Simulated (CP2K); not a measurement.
# CH5BN2 (SMILES C=NBN): a chain of runs, part 2 of 2

CP2K 2026.2. Earlier steps stand in the parts before.

### 3 The harmonic vibrations at GFN2-xTB (run 2)

The input, job.inp:

```
&GLOBAL
 PROJECT_NAME job
 RUN_TYPE VIBRATIONAL_ANALYSIS
 PRINT_LEVEL LOW
&END GLOBAL

&FORCE_EVAL
 METHOD QUICKSTEP
 &DFT
  CHARGE 0
  MULTIPLICITY 1
  &QS
   METHOD XTB
   EPS_DEFAULT 1.0E-10
   &XTB
    GFN_TYPE TBLITE
    &TBLITE
     METHOD GFN2
    &END TBLITE
    CHECK_ATOMIC_CHARGES F
   &END XTB
  &END QS
  &POISSON
   PERIODIC NONE
   POISSON_SOLVER ANALYTIC
  &END POISSON
  &SCF
   SCF_GUESS ATOMIC
   EPS_SCF 1.0E-08
   MAX_SCF 150
   ADDED_MOS 8
   &DIAGONALIZATION
    ALGORITHM STANDARD
   &END DIAGONALIZATION
   &MIXING
    METHOD DIRECT_P_MIXING
    ALPHA 0.4
   &END MIXING
   &SMEAR ON
    METHOD FERMI_DIRAC
    ELECTRONIC_TEMPERATURE [K] 300
   &END SMEAR
  &END SCF
  &PRINT
   &MOMENTS
    PERIODIC F
    REFERENCE COM
    MAX_MOMENT 1
   &END MOMENTS
   &MULLIKEN OFF
   &END MULLIKEN
   &HIRSHFELD OFF
   &END HIRSHFELD
  &END PRINT
 &END DFT
 &SUBSYS
  &CELL
   ABC [angstrom] 15.3 13.1 12.1
   PERIODIC NONE
  &END CELL
  &COORD
   C      5.887926     6.685484     6.063171
   N      6.969779     6.761145     5.469215
   B      8.315448     6.997279     5.294744
   N      9.252248     5.954068     5.324502
   H      4.964980     6.474415     5.520488
   H      5.779123     6.821850     7.145312
   H      8.646068     8.089037     5.020115
   H     10.215219     6.076640     5.073186
   H      9.008944     4.999754     5.520896
  &END COORD
  &TOPOLOGY
   &CENTER_COORDINATES
   &END CENTER_COORDINATES
  &END TOPOLOGY
 &END SUBSYS
&END FORCE_EVAL

&VIBRATIONAL_ANALYSIS
 DX 0.02
 INTENSITIES T
 NPROC_REP 1
 &PRINT
  &PROGRAM_RUN_INFO ON
  &END PROGRAM_RUN_INFO
 &END PRINT
&END VIBRATIONAL_ANALYSIS
```

On the command line:

```
$ OMP_NUM_THREADS=1 cp2k.psmp job.inp > job.out
```

Log:

```text
CP2K| version string:                                       CP2K version 2026.2
 CP2K| Input file name                                                   job.inp

 GLOBAL| Basis set file name                                           BASIS_SET
 GLOBAL| Potential file name                                           POTENTIAL
 GLOBAL| Coordinate file name                                      __STD_INPUT__
 GLOBAL| Method name                                                        CP2K
 GLOBAL| Project name                                                        job
 GLOBAL| Run type                                           VIBRATIONAL_ANALYSIS
 GLOBAL| FFT library                                                       FFTW3
 GLOBAL| Diagonalization library                                       ScaLAPACK
 GLOBAL| Global print level                                                  LOW
 GLOBAL| Total number of message passing processes                             1
 GLOBAL| Number of threads for this process                                    1
 GLOBAL| CPU model name                                                  UNKNOWN

 GENERATE|  Preliminary Number of Bonds generated:                             0
 GENERATE|  Achieved consistency in connectivity generation.

                  #####   #####        #     #   #     #       #
                 #     # #     #      #    ##### #     #   # #####  ####
                 #     # #           #       #   ###   #       #   #    #
                 #     #  #####     #        #   #  #  #   #   #   ######
                 #   # #       #   #         #   #   # #   #   #   #
                 #    #  #     #  #          #   #  #  # # #   #    #   #
                  #### #  #####  #           #   ###   ##  #   #     ###

                                   GFN2-xTB
                                 Version 0.0

 TOTAL NUMBERS AND MAXIMUM NUMBERS

  Total number of            - Atomic kinds:                                   4
                             - Atoms:                                          9
                             - Shell sets:                                    13
                             - Shells:                                        13
                             - Primitive Cartesian functions:                 47
                             - Cartesian basis functions:                     21
                             - Spherical basis functions:                     21

  Maximum angular momentum of the orbital basis functions:                     1

 SCF PARAMETERS         Density guess:                                    ATOMIC
                        --------------------------------------------------------
                        max_scf:                                             150
                        max_scf_history:                                       0
                        max_diis:                                              4
                        --------------------------------------------------------
                        eps_scf:                                        1.00E-08
                        eps_scf_history:                                0.00E+00
                        eps_diis:                                       1.00E-01
                        eps_eigval:                                     1.00E-05
                        --------------------------------------------------------
                        level_shift [a.u.]:                             0.000000
                        added MOs                                        10    0
                        --------------------------------------------------------
                        Mixing method:                           DIRECT_P_MIXING
                        --------------------------------------------------------
                        Smear method:                                FERMI_DIRAC
                        Electronic temperature [K]:                        300.0
                        Electronic temperature [a.u.]:                  9.50E-04
                        Accuracy threshold:                             1.00E-10
                        --------------------------------------------------------
                        No outer SCF

 *******************************************************************************
 *******************************************************************************
 **                                                                           **
 **  #  #   #    #                  #     #                      ##           **
 **  #  #        ###   # ##   ###  ####         ##   # #    ###   #           **
 **  #  #   #    #  #  ##    #  #   #     #    #  #  ## #  #  #   #           **
 **   ##    #    #  #  #     # ##   #     #    #  #  #  #  # ##   #           **
 **   ##    #    ###   #      # #    ##   #     ##   #  #   # #  ###          **
 **                                                                           **
 **   ##               ##                 #                                   **
 **  #  #  # #    ###   #    #  #   ###         ###                           **
 **  #  #  ## #  #  #   #    #  #  ##     #    ##                             **
 **                           ##                                              **
 **                                       2008 - 2015                         **
 *******************************************************************************
 *******************************************************************************

  (   0 :    0,   0)

[... 9 lines left out ...]
  Dipole moment [Debye]
[... 9 lines left out ...]
  Dipole moment [Debye]
[... 9 lines left out ...]
  Dipole moment [Debye]
[... 9 lines left out ...]
  Dipole moment [Debye]
[... 9 lines left out ...]
  Dipole moment [Debye]
[... 9 lines left out ...]
  Dipole moment [Debye]
[... 9 lines left out ...]
  Dipole moment [Debye]
[... 9 lines left out ...]
  Dipole moment [Debye]
[... 9 lines left out ...]
  Dipole moment [Debye]
[... 9 lines left out ...]
  Dipole moment [Debye]
[... 9 lines left out ...]
  Dipole moment [Debye]
[... 9 lines left out ...]
  Dipole moment [Debye]
[... 9 lines left out ...]
  Dipole moment [Debye]
[... 9 lines left out ...]
  Dipole moment [Debye]
[... 9 lines left out ...]
  Dipole moment [Debye]
[... 9 lines left out ...]
  Dipole moment [Debye]
[... 9 lines left out ...]
  Dipole moment [Debye]
[... 9 lines left out ...]
  Dipole moment [Debye]
[... 9 lines left out ...]
  Dipole moment [Debye]
[... 9 lines left out ...]
  Dipole moment [Debye]
[... 9 lines left out ...]
  Dipole moment [Debye]
[... 9 lines left out ...]
  Dipole moment [Debye]
[... 9 lines left out ...]
  Dipole moment [Debye]
[... 9 lines left out ...]
  Dipole moment [Debye]
[... 9 lines left out ...]
  Dipole moment [Debye]
[... 9 lines left out ...]
  Dipole moment [Debye]
[... 9 lines left out ...]
  Dipole moment [Debye]
[... 9 lines left out ...]
  Dipole moment [Debye]
[... 9 lines left out ...]
  Dipole moment [Debye]
[... 9 lines left out ...]
  Dipole moment [Debye]
[... 9 lines left out ...]
  Dipole moment [Debye]
[... 9 lines left out ...]
  Dipole moment [Debye]
[... 9 lines left out ...]
  Dipole moment [Debye]
[... 9 lines left out ...]
  Dipole moment [Debye]
[... 9 lines left out ...]
  Dipole moment [Debye]
[... 9 lines left out ...]
  Dipole moment [Debye]
[... 9 lines left out ...]
  Dipole moment [Debye]
[... 9 lines left out ...]
  Dipole moment [Debye]
[... 9 lines left out ...]
  Dipole moment [Debye]
[... 9 lines left out ...]
  Dipole moment [Debye]
[... 9 lines left out ...]
  Dipole moment [Debye]
[... 9 lines left out ...]
  Dipole moment [Debye]
[... 9 lines left out ...]
  Dipole moment [Debye]
[... 9 lines left out ...]
  Dipole moment [Debye]
[... 9 lines left out ...]
  Dipole moment [Debye]
[... 9 lines left out ...]
  Dipole moment [Debye]
[... 9 lines left out ...]
  Dipole moment [Debye]
[... 9 lines left out ...]
  Dipole moment [Debye]
[... 9 lines left out ...]
  Dipole moment [Debye]
[... 9 lines left out ...]
  Dipole moment [Debye]
[... 9 lines left out ...]
  Dipole moment [Debye]
[... 9 lines left out ...]
  Dipole moment [Debye]
[... 9 lines left out ...]
  Dipole moment [Debye]
[... 9 lines left out ...]
  Dipole moment [Debye]
[... 55 lines left out ...]
 VIB| Hessian in cartesian coordinates (mass weighted)
[... 95 lines left out ...]
 VIB| Frequencies after removal of the rotations and translations

 VIB| Internal  Low frequencies ---
 VIB|  3.1097562E-01  6.4470012E-01  2.8312997E+00  3.6760790E+00  5.0962728E+00
 VIB|  5.7475307E+00  1.2786148E+01  1.4021145E+01  1.8752262E+01  2.0304239E+01
 VIB|  2.4455067E+01  2.6714517E+01  3.7074837E+01  4.5376541E+01  4.8922172E+01
 VIB|  7.5108230E+01  1.3966872E+02  1.6763227E+02  1.7702534E+02  2.5665436E+02
 VIB|  2.6346628E+02
 VIB| No Raman intensities available. Check input

 VIB|                        NORMAL MODES - CARTESIAN DISPLACEMENTS
 VIB|
 VIB|                         1                    2                    3
 VIB|Frequency (cm^-1)  1.2239044146E+02    1.7622324889E+02    3.6929824763E+02
 VIB|IR int (KM/Mole)   2.6468059099E+00    3.7135362057E+00    2.4291999626E+01
 VIB|Red.Masses (a.u.)  3.2750239759E+00    2.9219955260E+00    1.4800324287E+00
 VIB|Frc consts (a.u.)  1.8565255529E-03    3.4339771337E-03    7.6386598244E-03
  ATOM  EL               X     Y     Z       X     Y     Z       X     Y     Z
     1  C               0.16 -0.09  0.12    0.03 -0.19 -0.04    0.03  0.00 -0.01
     2  N              -0.08  0.08 -0.31    0.08  0.22  0.13    0.04 -0.06  0.00
     3  B               0.01  0.06  0.03    0.04  0.10 -0.14    0.03  0.08  0.06
[... 5 lines of this table left out ...]
     9  H              -0.24 -0.02 -0.06   -0.29  0.04  0.29   -0.12  0.07  0.25

 VIB|                         4                    5                    6
 VIB|Frequency (cm^-1)  4.2080098289E+02    4.9546235167E+02    5.2616866220E+02
 VIB|IR int (KM/Mole)   2.0057883763E+01    7.6152453302E+00    1.0951930661E+00
 VIB|Red.Masses (a.u.)  1.4968678852E+00    1.3135072914E+00    1.5367781458E+00
 VIB|Frc consts (a.u.)  1.0030634525E-02    1.2202399855E-02    1.6100989915E-02
  ATOM  EL               X     Y     Z       X     Y     Z       X     Y     Z
     1  C              -0.04 -0.02  0.02    0.00 -0.00 -0.01    0.03  0.03 -0.02
     2  N              -0.05  0.12  0.00   -0.01 -0.01 -0.05    0.07 -0.13  0.04
     3  B              -0.02 -0.10 -0.04    0.02  0.02  0.14   -0.00  0.06 -0.09
[... 5 lines of this table left out ...]
     9  H               0.36 -0.01  0.41    0.15  0.13  0.79   -0.25  0.14  0.28

 VIB|                         7                    8                    9
 VIB|Frequency (cm^-1)  7.8479133537E+02    8.2181880365E+02    9.5041034187E+02
 VIB|IR int (KM/Mole)   8.4653247700E+00    4.8446146543E+00    9.3724971395E+00
 VIB|Red.Masses (a.u.)  1.2172260128E+00    1.5072375588E+00    1.3464948318E+00
 VIB|Frc consts (a.u.)  2.8370766458E-02    3.8523461237E-02    4.6027611903E-02
  ATOM  EL               X     Y     Z       X     Y     Z       X     Y     Z
     1  C              -0.02  0.00  0.01   -0.08 -0.02  0.03   -0.09  0.07  0.02
     2  N              -0.01  0.01  0.01   -0.07  0.02 -0.02   -0.04 -0.07 -0.00
     3  B              -0.01 -0.02 -0.14    0.05  0.01  0.02    0.06  0.08 -0.02
[... 5 lines of this table left out ...]
     9  H               0.01  0.06  0.28   -0.55  0.18  0.00    0.04 -0.00 -0.01

 VIB|                        10                   11                   12
 VIB|Frequency (cm^-1)  9.8895763819E+02    1.0853473549E+03    1.1343785127E+03
 VIB|IR int (KM/Mole)   3.2721980658E+00    1.0067799424E+01    6.8504303234E+00
 VIB|Red.Masses (a.u.)  1.2605397012E+00    2.5374150986E+00    1.3522894123E+00
 VIB|Frc consts (a.u.)  4.6655554086E-02    1.1311507009E-01    6.5853229151E-02
  ATOM  EL               X     Y     Z       X     Y     Z       X     Y     Z
     1  C               0.01  0.14 -0.03   -0.11 -0.03  0.01   -0.05 -0.03 -0.13
     2  N               0.02  0.00  0.00   -0.04 -0.03 -0.01    0.04  0.02  0.07
     3  B              -0.03 -0.03  0.01    0.14  0.26 -0.06   -0.02 -0.02  0.02
[... 5 lines of this table left out ...]
     9  H               0.00 -0.02  0.01    0.47 -0.29 -0.02   -0.06  0.03  0.00

 VIB|                        13                   14                   15
 VIB|Frequency (cm^-1)  1.3363614979E+03    1.4784274604E+03    1.5351018373E+03
 VIB|IR int (KM/Mole)   3.5288441280E+02    1.3778241478E+01    2.4775355934E+01
 VIB|Red.Masses (a.u.)  3.2761548538E+00    1.1884439946E+00    1.2201083341E+00
 VIB|Frc consts (a.u.)  2.2141333600E-01    9.8303777442E-02    1.0880885030E-01
  ATOM  EL               X     Y     Z       X     Y     Z       X     Y     Z
     1  C              -0.08 -0.00  0.03    0.08  0.01 -0.04    0.02  0.00 -0.01
     2  N               0.01  0.01 -0.03    0.05  0.01 -0.01    0.00 -0.00 -0.00
     3  B               0.38 -0.19 -0.03   -0.08  0.01  0.01   -0.05  0.03  0.00
[... 5 lines of this table left out ...]
     9  H              -0.26  0.17  0.02    0.11 -0.04 -0.02   -0.67  0.17  0.13

 VIB|                        16                   17                   18
 VIB|Frequency (cm^-1)  1.9020769940E+03    2.5937845598E+03    2.8416012963E+03
 VIB|IR int (KM/Mole)   1.5275923967E+02    2.4026970725E+02    1.2325292601E+02
 VIB|Red.Masses (a.u.)  1.1949866150E+01    1.0878086144E+00    1.0904214970E+00
 VIB|Frc consts (a.u.)  1.6361031135E+00    2.7695661330E-01    3.3320547902E-01
  ATOM  EL               X     Y     Z       X     Y     Z       X     Y     Z
     1  C              -0.53 -0.04  0.30    0.00 -0.00 -0.00    0.02  0.01  0.08
     2  N               0.64  0.06 -0.29   -0.00 -0.00  0.00   -0.00 -0.00  0.00
     3  B              -0.22 -0.02  0.03   -0.02 -0.08  0.02    0.00  0.00  0.00
[... 5 lines of this table left out ...]
     9  H               0.00  0.00  0.01    0.00 -0.00  0.00    0.00  0.00  0.00

 VIB|                        19                   20                   21
 VIB|Frequency (cm^-1)  2.9201290387E+03    3.5160792133E+03    3.5624341608E+03
 VIB|IR int (KM/Mole)   1.1055214414E+02    1.4826993950E+00    9.6930941835E-01
 VIB|Red.Masses (a.u.)  1.0535416821E+00    1.0469902179E+00    1.0933587886E+00
 VIB|Frc consts (a.u.)  3.3997521228E-01    4.8983675601E-01    5.2510703712E-01
  ATOM  EL               X     Y     Z       X     Y     Z       X     Y     Z
     1  C               0.06  0.01  0.02    0.00  0.00 -0.00    0.00  0.00 -0.00
     2  N               0.01  0.00 -0.00   -0.00 -0.00 -0.00    0.00  0.00  0.00
     3  B              -0.00 -0.00  0.00   -0.00  0.00  0.00   -0.00 -0.00  0.00
[... 5 lines of this table left out ...]
     9  H              -0.00 -0.00  0.00    0.23  0.80 -0.17    0.11  0.49 -0.10

 MEMORY| Estimated peak process memory [MiB]                                 147

 -------------------------------------------------------------------------------
 -                                                                             -
 -                                T I M I N G                                  -
 -                                                                             -
 -------------------------------------------------------------------------------
 SUBROUTINE                       CALLS  ASD         SELF TIME        TOTAL TIME
                                MAXIMUM       AVERAGE  MAXIMUM  AVERAGE  MAXIMUM
 CP2K                                 1  1.0    0.003    0.003    2.165    2.165
 vb_anal                              1  2.0    2.135    2.135    2.156    2.156
 -------------------------------------------------------------------------------

 -------------------------------------------------------------------------------
```

It took 2.6 s on 1 thread of Arm Neoverse N1, shared host; peak memory 0.14 GiB.

### 4 Summary of results

What follows sums up all 2 parts.

| quantity | value |
| --- | --- |
| run 1, GFN2-xTB: total energy at the end | -11.77334 Eh |
| run 1, GFN2-xTB: dipole moment (from atomic charges alone) | 0.85 D |
| run 2, GFN2-xTB: lowest harmonic wavenumber | 122 cm⁻¹ |
| run 2, GFN2-xTB: highest harmonic wavenumber | 3562 cm⁻¹ |
| run 2, GFN2-xTB: zero-point energy | 176.8 kJ/mol |

What this shows: The dipole (run 1, GFN2-xTB) comes from point charges on the atoms alone, without atomic dipoles, so it is partial. The optimisation (run 1, GFN2-xTB) took 39 steps and changed the energy by -0.225 eV. All 21 modes (run 2, GFN2-xTB) are real, so the shape is a minimum at this level.
